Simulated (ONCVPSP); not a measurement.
**Platinum: generating and testing an ONCV potential**

Task: generate the file, and judge it by its errors in other configurations, its logarithmic derivatives, its ghosts and its cutoff.

Method: ONCVPSP 4.0.1.1 (patched build), PBE, scalar-relativistic.

## (1) Starting point

The settings as typed:

```
element                 : platinum (Pt, Z = 78)
type                    : optimised norm-conserving Vanderbilt (ONCV)
frozen core             : [Kr] 4d10
valence charge          : 32
reference configuration : 4f14 5s2 5p6 5d9 6s1
partial waves           : 5s+6s: rc 1.70 bohr, ncon 4, nbas 6, qcut 5.8 1/bohr, 3 projectors, debl 3.6 Ha; 5p: rc 1.65 bohr, ncon 4, nbas 8, qcut 7.1 1/bohr, 2 projectors, debl 0.3 Ha; 5d: rc 1.65 bohr, ncon 5, nbas 9, qcut 5.8 1/bohr, 3 projectors, debl 3.6 Ha; 4f: rc 0.90 bohr, ncon 3, nbas 8, qcut 17 1/bohr, 2 projectors, debl 3.8 Ha
local potential         : polynomial inside 0.85 bohr (lpopt 5, dvloc0 -1 Ha)
core correction         : Teter function, fcfact 3, rcfact 1.65
```

## (2) Generating the potential

The input, Pt.dat:

```
# ATOM AND REFERENCE CONFIGURATION
# atsym  z   nc   nv     iexc    psfile
  Pt 78.00    9    5        4      upf
#
#   n    l    f
    1    0    2.00
    2    0    2.00
    2    1    6.00
    3    0    2.00
    3    1    6.00
    3    2   10.00
    4    0    2.00
    4    1    6.00
    4    2   10.00
    4    3   14.00
    5    0    2.00
    5    1    6.00
    5    2    9.00
    6    0    1.00
#
# PSEUDOPOTENTIAL AND OPTIMIZATION
# lmax
    3
#
#   l,   rc,      ep,       ncon, nbas, qcut
    0    1.70    0.00    4    6    5.80
    1    1.65    0.00    4    8    7.10
    2    1.65    0.00    5    9    5.80
    3    0.90    0.00    3    8   17.00
#
# LOCAL POTENTIAL
# lloc, lpopt,  rc(5),   dvloc0
    4    5    0.85   -1.00
#
# VANDERBILT-KLEINMAN-BYLANDER PROJECTORs
# l, nproj, debl
    0    3    3.60
    1    2    0.30
    2    3    3.60
    3    2    3.80
#
# MODEL CORE CHARGE
# icmod, fcfact, rcfact
    3    3.00    1.65
#
# LOG DERIVATIVE ANALYSIS
# epsh1, epsh2, depsh
   -5.00    5.00    0.04
#
# OUTPUT GRID
# rlmax, drl
    6.00    0.01
#
# TEST CONFIGURATIONS
# ncnf
    4
# nvcnf
#   n    l    f
    5
    4    3   14.00
    5    0    2.00
    5    1    6.00
    5    2    9.00
    6    0    0.00
#
    5
    4    3   14.00
    5    0    2.00
    5    1    6.00
    5    2    8.00
    6    0    0.00
#
    5
    4    3   14.00
    5    0    2.00
    5    1    6.00
    5    2    7.00
    6    0    0.00
#
    5
    4    3   14.00
    5    0    2.00
    5    1    5.00
    5    2    9.00
    6    0    1.00
#
```

The run is started by

```sh
$ oncvpsp.x < Pt.dat > Pt.out
```

What the program wrote to Pt.out (without the consistency checks and plot data):

```text
ONCVPSP  (Optimized Norm-Conservinng Vanderbilt PSeudopotential)
scalar-relativistic version 4.0.1.1, modified

#   n    l    f        energy (Ha)
    1    0    2.00    -2.8825898E+03
    2    0    2.00    -5.0638549E+02
    2    1    6.00    -4.3878888E+02
    3    0    2.00    -1.1894639E+02
    3    1    6.00    -9.9265241E+01
    3    2   10.00    -7.7944108E+01
    4    0    2.00    -2.5560096E+01
    4    1    6.00    -1.9107263E+01
    4    2   10.00    -1.1275922E+01
    4    3   14.00    -2.5752918E+00
    5    0    2.00    -3.7417935E+00
    5    1    6.00    -2.0586542E+00
    5    2    9.00    -2.2568882E-01
    6    0    1.00    -2.0797764E-01

Reference configufation results
  iterations    29
  all-electron total energy (Ha)   -1.84135155D+04

Begin loop to  construct optimized pseudo wave functions
and semi-local pseudopoentials for all angular momenta

   Wellstate for l =  0  n =  8
     eigenvalue =   3.3920
     asymptotic potential =   3.8920
     half-point radius =  3.3839

Calculating optimized projector #   1

 for l=   0

    Fraction of norm inside rc  0.979255
    Optimizing pswf for qcut=   5.80 a_B^-1,  ecut=  16.83 Ha
    Residual kinetic energy error=  3.24D-04 Ha

    Energy error per electron        Cutoff
         Ha          eV             Ha
         0.01000     0.27211        6.50
         0.00100     0.02721       14.49
         0.00010     0.00272       25.70
         0.00001     0.00027       40.54

Calculating optimized projector #   2

 for l=   0

    Fraction of norm inside rc  0.092353
    Optimizing pswf for qcut=   5.80 a_B^-1,  ecut=  16.83 Ha
    Residual kinetic energy error=  7.75D-04 Ha

    Energy error per electron        Cutoff
         Ha          eV             Ha
         0.01000     0.27211        5.74
         0.00100     0.02721       16.11
         0.00010     0.00272       33.78
         0.00001     0.00027       41.63

Calculating optimized projector #   3

 for l=   0

    Fraction of norm inside rc  0.104079
    Optimizing pswf for qcut=   5.80 a_B^-1,  ecut=  16.83 Ha
    Residual kinetic energy error=  5.72D-03 Ha

    Energy error per electron        Cutoff
         Ha          eV             Ha
         0.01000     0.27211       14.97
         0.00100     0.02721       28.69
         0.00010     0.00272       43.44
         0.00001     0.00027       50.67

WARNING wellstate: negative energy specified for n= 6 l=  1
WARNING scattering state with energy  0.25000000
WARNING will be used for the first projector

   Wellstate for l =  1  n =  6
     eigenvalue =   0.2500
     asymptotic potential =   0.7500
     half-point radius =  3.5500

Calculating optimized projector #   1

 for l=   1

    Fraction of norm inside rc  0.914741
    Optimizing pswf for qcut=   7.09 a_B^-1,  ecut=  25.15 Ha
    Residual kinetic energy error=  1.52D-05 Ha

    Energy error per electron        Cutoff
         Ha          eV             Ha
         0.01000     0.27211       11.14
         0.00100     0.02721       13.82
         0.00010     0.00272       17.14
         0.00001     0.00027       34.18

Calculating optimized projector #   2

 for l=   1

    Fraction of norm inside rc  0.072269
    Optimizing pswf for qcut=   7.09 a_B^-1,  ecut=  25.15 Ha
    Residual kinetic energy error=  2.81D-05 Ha

    Energy error per electron        Cutoff
         Ha          eV             Ha
         0.01000     0.27211        9.46
         0.00100     0.02721       12.48
         0.00010     0.00272       20.95
         0.00001     0.00027       38.18

   Wellstate for l =  2  n =  7
     eigenvalue =   3.3743
     asymptotic potential =   3.8743
     half-point radius =  3.0854

   Wellstate for l =  2  n =  8
     eigenvalue =   6.9743
     asymptotic potential =   7.4743
     half-point radius =  2.9032

Calculating optimized projector #   1

 for l=   2

    Fraction of norm inside rc  0.565711
    Optimizing pswf for qcut=   5.80 a_B^-1,  ecut=  16.82 Ha
    Residual kinetic energy error=  2.25D-03 Ha

    Energy error per electron        Cutoff
         Ha          eV             Ha
         0.01000     0.27211       14.13
         0.00100     0.02721       19.00
         0.00010     0.00272       58.25
         0.00001     0.00027       99.56

Calculating optimized projector #   2

 for l=   2

    Fraction of norm inside rc  0.106287
    Optimizing pswf for qcut=   5.80 a_B^-1,  ecut=  16.82 Ha
    Residual kinetic energy error=  6.64D-03 Ha

    Energy error per electron        Cutoff
         Ha          eV             Ha
         0.01000     0.27211       15.94
         0.00100     0.02721       20.54
         0.00010     0.00272       35.73
         0.00001     0.00027       62.68

Calculating optimized projector #   3

 for l=   2

    Fraction of norm inside rc  0.116944
    Optimizing pswf for qcut=   5.80 a_B^-1,  ecut=  16.82 Ha
    Residual kinetic energy error=  1.88D-02 Ha

    Energy error per electron        Cutoff
         Ha          eV             Ha
         0.01000     0.27211       17.88
         0.00100     0.02721       23.38
         0.00010     0.00272       41.17
         0.00001     0.00027       80.81

   Wellstate for l =  3  n =  5
     eigenvalue =   1.2247
     asymptotic potential =   1.7247
     half-point radius =  3.1564

Calculating optimized projector #   1

 for l=   3

    Fraction of norm inside rc  0.929177
[... 73 lines left out ...]
   -2.081656D-03
   -3.126324D-03   -1.131466D-02   -1.527397D-02   -1.728641D-02
   -1.040514D-02
   -1.579128D-03   -1.402189D-03   -2.081417D-03   -1.040406D-02
   -2.464115D-02

rms 2nd derivative error    5.761311E-03

rmatch, rhocmatch    0.4999  168.9663

Teter function model core charge with specified parameters

d2excps - pseudofunction derivatives with core correction

   -3.169594D-02   -1.497365D-02   -9.113533D-03   -2.583942D-03
   -9.583723D-04
   -1.497365D-02   -2.020383D-02   -1.962310D-02   -1.062931D-02
   -1.015946D-03
   -9.113504D-03   -1.962303D-02   -2.205406D-02   -1.476252D-02
   -1.895220D-03
   -2.583935D-03   -1.062930D-02   -1.476254D-02   -1.718914D-02
   -1.036669D-02
   -9.583715D-04   -1.015881D-03   -1.894980D-03   -1.036561D-02
   -2.461262D-02

rms 2nd derivative error    2.916287E-03

Pseudoatom total energy -517.878948

Diagnostic tests using Vanderbilt-Kleinman-Bylander pseudopotentials
  1 or more projectors used as specified by nproj input data

   l    rcore       rmatch      e in        delta e   norm test  slope test

   0   1.7039590   1.7556949  -3.7417935   0.0000034   1.0002989   1.0002740
   0   1.7039590   1.7556949  -0.2079776   0.0000022   1.0000367   1.0000339
   0   1.7039590   1.7556949   3.3920224   0.0002344   1.0004757   1.0004757

   1   1.6537477   1.7039590  -2.0586542  -0.0000016   1.0001898   1.0001934
   1   1.6537477   1.7039590   0.2500000   0.0000214   1.0004083   1.0004083

   2   1.6537477   1.7039590  -0.2256888   0.0000059   1.0001101   1.0001401
   2   1.6537477   1.7039590   3.3743112   0.0000902   1.0004118   1.0004118
   2   1.6537477   1.7039590   6.9743112   0.0002388   1.0005547   1.0005547

   3   0.9038018   0.9312432  -2.5752918  -0.0002862   1.0005280   1.0005356
   3   0.9038018   0.9312432   1.2247082  -0.0000336   1.0010182   1.0010182

 Testing for bound ghosts
   n   l    E NL Schr. Eq   E Basis Diag.   E Cutoff

   1   0       -3.741790       -3.741756     65.92
   2   0       -0.207975       -0.172444     65.92

   2   1       -2.058656       -2.058652    111.27

   3   2       -0.225683       -0.221284    202.55

   4   3       -2.575578       -2.575157    477.37

 Testing for highly-localized positive-energy ghosts
       l    <radius>/rc     E Basis Diag.   E Cutoff

       0        0.159088        3.048963     65.92  WARNING - GHOST(+)

       1        0.825408        5.251220    111.27  WARNING - GHOST(+)

Test configuration 0

   n   l     f        eae           eps        diff
   1   0  2.0000-2882.58977367
   2   0  2.0000 -506.38549181
   2   1  6.0000 -438.78887724
   3   0  2.0000 -118.94638657
   3   1  6.0000  -99.26524108
   3   2 10.0000  -77.94410828
   4   0  2.0000  -25.56009571
   4   1  6.0000  -19.10726267
   4   2 10.0000  -11.27592159
   4   3 14.0000   -2.57529182   -2.57557805   -2.86D-04
   5   0  2.0000   -3.74179352   -3.74179011    3.41D-06
   5   1  6.0000   -2.05865417   -2.05865577   -1.60D-06
   5   2  9.0000   -0.22568882   -0.22568295    5.87D-06
   6   0  1.0000   -0.20797764   -0.20797540    2.25D-06

    Total energies and differences
      AE_ref= -1.84135155D+04  AE_tst= -1.84135155D+04  dif=  0.00D+00
      PS_ref= -5.17878948D+02  PS_tst= -5.17878948D+02  dif= -1.59D-12
      PSP excitation error=  1.59D-12

Test configuration 1

   n   l     f        eae           eps        diff
   1   0  2.0000-2882.89240984
   2   0  2.0000 -506.68531004
   2   1  6.0000 -439.08875233
   3   0  2.0000 -119.24688898
   3   1  6.0000  -99.56574982
   3   2 10.0000  -78.24436605
   4   0  2.0000  -25.86106209
   4   1  6.0000  -19.40820667
   4   2 10.0000  -11.57675623
   4   3 14.0000   -2.87621042   -2.88138721   -5.18D-03
   5   0  2.0000   -4.04436786   -4.04642927   -2.06D-03
   5   1  6.0000   -2.36315234   -2.36365836   -5.06D-04
   5   2  9.0000   -0.52566799   -0.52561239    5.56D-05

    Total energies and differences
      AE_ref= -1.84135155D+04  AE_tst= -1.84131776D+04  dif=  3.38D-01
      PS_ref= -5.17878948D+02  PS_tst= -5.17540831D+02  dif=  3.38D-01
      PSP excitation error= -2.33D-04

Test configuration 2

   n   l     f        eae           eps        diff
   1   0  2.0000-2883.36447650
   2   0  2.0000 -507.15873813
   2   1  6.0000 -439.56215014
   3   0  2.0000 -119.71931376
   3   1  6.0000 -100.03816843
   3   2 10.0000  -78.71701409
   4   0  2.0000  -26.33295258
   4   1  6.0000  -19.88008133
   4   2 10.0000  -12.04865177
   4   3 14.0000   -3.34775115   -3.35052176   -2.77D-03
   5   0  2.0000   -4.51160619   -4.51280277   -1.20D-03
   5   1  6.0000   -2.82397749   -2.82422856   -2.51D-04
   5   2  8.0000   -0.95099938   -0.95095337    4.60D-05

    Total energies and differences
      AE_ref= -1.84135155D+04  AE_tst= -1.84124439D+04  dif=  1.07D+00
      PS_ref= -5.17878948D+02  PS_tst= -5.16807051D+02  dif=  1.07D+00
      PSP excitation error= -2.74D-04

Test configuration 3

   n   l     f        eae           eps        diff
   1   0  2.0000-2883.90083496
   2   0  2.0000 -507.69692379
   2   1  6.0000 -440.10034570
   3   0  2.0000 -120.25504433
   3   1  6.0000 -100.57389057
   3   2 10.0000  -79.25320425
   4   0  2.0000  -26.86717748
   4   1  6.0000  -20.41421329
   4   2 10.0000  -12.58272502
   4   3 14.0000   -3.88099001   -3.87973501    1.26D-03
   5   0  2.0000   -5.03602414   -5.03622352   -1.99D-04
   5   1  6.0000   -3.33861310   -3.33860425    8.85D-06
   5   2  7.0000   -1.42458938   -1.42451243    7.69D-05

    Total energies and differences
      AE_ref= -1.84135155D+04  AE_tst= -1.84112599D+04  dif=  2.26D+00
      PS_ref= -5.17878948D+02  PS_tst= -5.15622917D+02  dif=  2.26D+00
      PSP excitation error= -4.56D-04

Test configuration 4

   n   l     f        eae           eps        diff
   1   0  2.0000-2883.14284124
   2   0  2.0000 -506.91575115
   2   1  6.0000 -439.32083891
   3   0  2.0000 -119.46997903
   3   1  6.0000  -99.78903186
   3   2 10.0000  -78.46727417
   4   0  2.0000  -26.08263989
   4   1  6.0000  -19.62970963
   4   2 10.0000  -11.79744260
   4   3 14.0000   -3.09326715   -3.10856201   -1.53D-02
   5   0  2.0000   -4.22890375   -4.24044128   -1.15D-02
   5   1  5.0000   -2.52888341   -2.53398764   -5.10D-03
   5   2  9.0000   -0.63996220   -0.63967878    2.83D-04
   6   0  1.0000   -0.52059887   -0.52106876   -4.70D-04

    Total energies and differences
      AE_ref= -1.84135155D+04  AE_tst= -1.84112315D+04  dif=  2.28D+00
      PS_ref= -5.17878948D+02  PS_tst= -5.15589830D+02  dif=  2.29D+00
      PSP excitation error= -5.09D-03
```

It took 8.8 s on 1 thread of AMD EPYC 7R43, shared host.

The projector energies used in the p channel were -2.059, 0.250 Ha; the program set a typed value aside.

All-electron and pseudo partial waves u(r) = r·R(r), from the program's wave files:

| r (bohr) | 5d AE | 5d PS | 4f AE | 4f PS |
| --- | --- | --- | --- | --- |
| 0.085 | 0.2414 | 0.0012 | 0.1532 | 0.0089 |
| 0.170 | 0.1105 | 0.0097 | 0.6940 | 0.1196 |
| 0.255 | -0.2309 | 0.0323 | 1.1772 | 0.4596 |
| 0.340 | -0.3897 | 0.0740 | 1.4015 | 0.9881 |
| 0.425 | -0.3360 | 0.1364 | 1.4106 | 1.4650 |
| 0.510 | -0.1605 | 0.2173 | 1.3003 | 1.6464 |
| 0.595 | 0.0558 | 0.3116 | 1.1406 | 1.4948 |
| 0.680 | 0.2652 | 0.4138 | 0.9711 | 1.1738 |
| 0.765 | 0.4448 | 0.5177 | 0.8115 | 0.8730 |
| 0.850 | 0.5872 | 0.6167 | 0.6698 | 0.6737 |
| 0.935 | 0.6925 | 0.7030 | 0.5483 | 0.5480 |
| 1.020 | 0.7646 | 0.7697 | 0.4462 | 0.4460 |
| 1.105 | 0.8090 | 0.8133 | 0.3616 | 0.3614 |
| 1.190 | 0.8313 | 0.8348 | 0.2923 | 0.2921 |
| 1.275 | 0.8364 | 0.8385 | 0.2359 | 0.2357 |
| 1.360 | 0.8287 | 0.8295 | 0.1901 | 0.1900 |
| 1.445 | 0.8117 | 0.8118 | 0.1532 | 0.1531 |
| 1.530 | 0.7881 | 0.7880 | 0.1234 | 0.1233 |
| 1.615 | 0.7600 | 0.7599 | 0.0995 | 0.0994 |
| 1.700 | 0.7291 | 0.7291 | 0.0802 | 0.0802 |
| 1.785 | 0.6967 | 0.6966 | 0.0647 | 0.0647 |
| 1.870 | 0.6636 | 0.6635 | 0.0523 | 0.0522 |
| 1.955 | 0.6304 | 0.6304 | 0.0422 | 0.0422 |
| 2.040 | 0.5978 | 0.5977 | 0.0341 | 0.0341 |
| 2.125 | 0.5659 | 0.5658 | 0.0276 | 0.0276 |
| 2.210 | 0.5350 | 0.5350 | 0.0224 | 0.0224 |

Densities times 4π (e/bohr³); a dash where the program caps the true core:

| r (bohr) | pseudo valence | true core | model core |
| --- | --- | --- | --- |
| 0.085 | 9.073 | – | 490.1 |
| 0.255 | 56.51 | 824.9 | 373.6 |
| 0.425 | 180.5 | 294.5 | 213.9 |
| 0.595 | 105.1 | 70.42 | 88.79 |
| 0.765 | 35.28 | 11.9 | 24.86 |
| 0.935 | 19.78 | 1.836 | 3.979 |
| 1.105 | 12.85 | 0.2805 | 0.2133 |
| 1.275 | 8.077 | 0.04338 | 0.003083 |
| 1.445 | 4.918 | 0.006833 | 0.007678 |
| 1.615 | 3.004 | 0.0011 | 0.0001531 |
| 1.785 | 1.884 | 0.0001792 | 0.0004722 |
| 1.955 | 1.22 | 2.97e-05 | 0.0001233 |
| 2.125 | 0.8131 | 5.061e-06 | 1.988e-05 |

## (3) Transferability, from the output's test configurations

Excitation and ionisation energies from 4f14 5s2 5p6 5d9 6s1, with the error of the potential.

```tsv
valence configuration	charge	ΔE all-electron (eV)	error AE − PS (meV)
4f14 5s2 5p6 5d9 6s0	+1	9.194	-6.3
4f14 5s2 5p6 5d8 6s0	+2	29.160	-7.5
4f14 5s2 5p6 5d7 6s0	+3	61.377	-12
4f14 5s2 5p5 5d9 6s1	+1	62.152	-139
```

## (4) Logarithmic derivatives

Taken from the files of the generation run. The phase is arctan(r·R′/R) of the radial function R, unwrapped, with energies in Ha. A pole is an energy at which the radial function vanishes at the test radius. The pseudo phase is shifted by a multiple of π to meet the all-electron one at the reference energy. Levels narrower than the energy grid can be missing from the poles. The last column is the largest difference on the grid between −0.5 and +0.5 Ha.

```tsv
channel	radius (bohr)	reference (Ha)	poles AE	poles PS	window around the reference with phases within 0.05 rad (Ha)	largest difference near zero (rad)
s	1.72	-0.21	-3.52	-3.52, 3.04	below 3.0	0.000
p	1.67	-2.06	-1.45	-1.45, 4.92	below 4.3	0.000
d	1.67	-0.23	1.27	1.27	the whole range	0.000
f	0.91	-2.58	-1.53	-1.53	the whole range	0.000
```

Phases (rad) along the scan:

| E (Ha) | d AE | d PS | f AE | f PS |
| --- | --- | --- | --- | --- |
| -4.96 | 1.319 | 1.319 | 0.748 | 0.749 |
| -4.48 | 1.299 | 1.299 | 0.520 | 0.520 |
| -4.00 | 1.274 | 1.274 | 0.115 | 0.114 |
| -3.52 | 1.241 | 1.241 | -0.476 | -0.476 |
| -3.04 | 1.196 | 1.196 | -0.977 | -0.978 |
| -2.56 | 1.129 | 1.129 | -1.273 | -1.273 |
| -2.08 | 1.019 | 1.019 | -1.445 | -1.445 |
| -1.60 | 0.808 | 0.808 | -1.558 | -1.558 |
| -1.12 | 0.315 | 0.315 | -1.639 | -1.639 |
| -0.64 | -0.567 | -0.567 | -1.702 | -1.702 |
| -0.16 | -1.122 | -1.122 | -1.757 | -1.757 |
| 0.32 | -1.361 | -1.361 | -1.807 | -1.807 |
| 0.80 | -1.488 | -1.488 | -1.854 | -1.854 |
| 1.28 | -1.573 | -1.573 | -1.903 | -1.903 |
| 1.76 | -1.640 | -1.640 | -1.954 | -1.954 |
| 2.24 | -1.703 | -1.703 | -2.009 | -2.009 |
| 2.72 | -1.772 | -1.772 | -2.073 | -2.073 |
| 3.20 | -1.860 | -1.860 | -2.147 | -2.146 |
| 3.68 | -1.994 | -1.994 | -2.236 | -2.235 |
| 4.16 | -2.244 | -2.244 | -2.345 | -2.343 |
| 4.64 | -2.794 | -2.794 | -2.481 | -2.478 |

## (5) Plane-wave cutoff and ghosts

From the same output: the cutoffs (Ha) at which the residual kinetic energy of the hardest occupied pseudo-wave falls to 1 and 0.1 mHa per electron are 137 Ha and 348 Ha.

The program's own ghost test: no bound ghost flagged; GHOST(+) flagged for s at 83.0 eV, p at 142.9 eV.

Cutoff (Ha) at which the first wave of each channel reaches a given error (Ha per electron):

| error | s | p | d | f |
| --- | --- | --- | --- | --- |
| 1.0e-02 | 6.5 | 11.1 | 14.1 | 123.9 |
| 3.2e-03 | 11.7 | 12.7 | 16.3 | 130.8 |
| 1.0e-03 | 14.5 | 13.8 | 19.0 | 137.3 |
| 3.2e-04 | 17.2 | 15.0 | 31.1 | 146.0 |
| 1.0e-04 | 25.7 | 17.1 | 58.3 | 347.8 |
| 3.2e-05 | 29.7 | 22.4 | 90.5 | 486.8 |

## (6) Summary of results

| quantity | value |
| --- | --- |
| cutoffs for 1 and 0.1 mHa per electron, occupied waves | 137 Ha and 348 Ha |
| bound ghosts | none found |
| GHOST(+) flags | s at 83 eV, p at 143 eV |
| largest test error (AE − PS) | -139 meV, for 4f14 5s2 5p5 5d9 6s1 |
| largest phase difference near zero energy, channels read | 0.000 rad |
| rms error of d²Exc/dn², without and with the model core | 5.76 and 2.92 mHa |
| projector energies reset by the program | p: -2.059, 0.250 Ha |

In words: The worst unpolarised test, 4f14 5s2 5p5 5d9 6s1, is off by 139 meV on 62.2 eV; by total energies transferability rates as fair for so large an energy. That test lies far up in energy; among those under 40 eV, nearer to bonding, the largest error is 7.5 meV. It counts as very hard, with 137 Ha needed at the looser tolerance. The tighter tolerance needs 348 Ha, and converged work needs a cutoff nearer that. At the looser tolerance the 4f wave is the slowest; 5d needs 19 Ha. The program's ghost test flags no bound state. Near zero energy the phases of the channels with partial waves agree within 0.001 rad. The program also flags highly localised states, GHOST(+) (s, p). All of this concerns the isolated atom, not yet a solid.
